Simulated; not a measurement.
# Zr3Sb4: from a guess to a relaxed structure

Where does this trial cell of Zr3Sb4 go when cell and atoms are let free?

Computed with an electronic-structure code (DFT PBE, scalar-relativistic, plane waves, PAW, unless a step's input says otherwise).

## Step 1: The structure to begin with

The structure is tetragonal, space group P-4m2 (No. 115). Conventional cell: a = 4.083 Å, b = 4.083 Å, c = 11.550 Å, α = 90.00°, β = 90.00°, γ = 90.00°. Zr (site symmetry 2mm) is surrounded by 4 Sb at 2.50 Å. Around Zr (site symmetry -4m2) lie 4 Sb at 2.50 Å. Sb (site symmetry 2mm) has 4 Zr at 2.50 Å as nearest neighbours. Sb (site symmetry 2mm) has 2 Zr at 2.50 Å as nearest neighbours.

As a file:

```
CELL_PARAMETERS angstrom
4.08347 0.00000 0.00000
0.00000 4.08347 0.00000
0.00000 0.00000 11.54979
ATOMIC_POSITIONS crystal
Zr 0.00000 0.00000 0.75000
Zr 0.50000 0.50000 0.50000
Zr 0.00000 0.00000 0.25000
Sb 0.50000 0.00000 0.62500
Sb 0.00000 0.50000 0.37500
Sb 0.50000 0.00000 0.12500
Sb 0.00000 0.50000 0.87500
```

A structure generator made this guess: ordered vacancies on the cation sites of zinc blende (P-4m2, No. 115). Its size is a rough estimate.

## Step 2: A first look at the guess

Contents of input.yaml:

```yaml
crystal:
  lattice:
    - [4.08346869, 0.0, 0.0]
    - [0.0, 4.08346869, 0.0]
    - [0.0, 0.0, 11.54979359]
  atoms:
    - { symbol: Zr, position: [0.0, 0.0, 0.75] }
    - { symbol: Zr, position: [0.5, 0.5, 0.5] }
    - { symbol: Zr, position: [0.0, 0.0, 0.25] }
    - { symbol: Sb, position: [0.5, 0.0, 0.625] }
    - { symbol: Sb, position: [0.0, 0.5, 0.375] }
    - { symbol: Sb, position: [0.5, 0.0, 0.125] }
    - { symbol: Sb, position: [0.0, 0.5, 0.875] }
basis:
  ecutwfc: 420
kpoints:
  mp_grid: { grid: [4, 4, 2] }
hamiltonian:
  xc: pbe
scf:
  occupations: { method: gaussian, width: 0.1 }
  lower_state_search: "off"
output:
  forces: true
  stress: true
  eigenvalues: true
```

The run is started by

```
> dft run input.yaml --threads 1 --pin off --max-ram 2560MiB --backend cpu --events-out ev --progress --plain --runs-dir out
```

The log of the run, cut to the lines that bear on the results:

```text
Warning: RAYON_NUM_THREADS=1 ignored (pool sized by the plan → 1); use --threads N
[...]
Pseudopotentials: kind: paw
Pseudopotential: Zr, paw, valence charge 12, recommended cutoff 420 eV (normal), Zr.paw
Pseudopotential: Sb, paw, valence charge 15, recommended cutoff 420 eV (normal), Sb.paw
Functional definition: PBE
[...]
Crystal: 7 atoms, lattice volume = 192.590 Å³
Basis set: ecut = 420 eV, 3791 PW (Γ), exchange–correlation on 60×60×160 points (8 copies of the dense FFT grid, shifted against one another)
Bands: 58, of which v1, the nominal top of the filled ones, is band 48 counted from 1 (47 counted from 0)
Symmetry: 8 space group operations
Space group: P-4m2 (ITA 115), of the structure as read, at distance tolerance 5.8e-5 Å
[...]
Free energy (F): -38481.492152 eV
[...]
E sigma→0 (E₀):  -38481.471308 eV
Entropy (-TS):   -0.041687 eV (-5.955 meV/atom)
Fermi energy:    10.584324 eV
[...]
--- Forces (eV/Å), atoms counted from 1 ---
  atom   1  Zr     0.00000000     0.00000000     0.89322638
  atom   2  Zr    -0.00000000     0.00000000     0.00000000
  atom   3  Zr     0.00000000     0.00000000    -0.89322638
  atom   4  Sb     0.00000000     0.00000000    -0.14911536
  atom   5  Sb     0.00000000     0.00000000     0.14911536
  atom   6  Sb    -0.00000000     0.00000000    -3.91474417
  atom   7  Sb    -0.00000000     0.00000000     3.91474417
[...]
--- Stress (GPa, compression-positive) ---
       31.471451       0.000000      -0.000000
        0.000000      31.471451       0.000000
       -0.000000       0.000000      31.533893
  P = ⅓ Tr σ = 31.4923 GPa (314.923 kbar)
--- Band table (eV; the first three rows and the last of 12) ---
[...]
```

It took 26 s on 1 thread of Intel Xeon at 2.50GHz (Skylake/Cascade Lake), shared host; peak memory 0.45 GiB.

Read-out: pressure 31.5 GPa, largest force 3.91 eV/Å, gap on this mesh none (metal). A guess like this is first relaxed loosely on the coarse mesh.

(Part 1 of 4 ends here.)
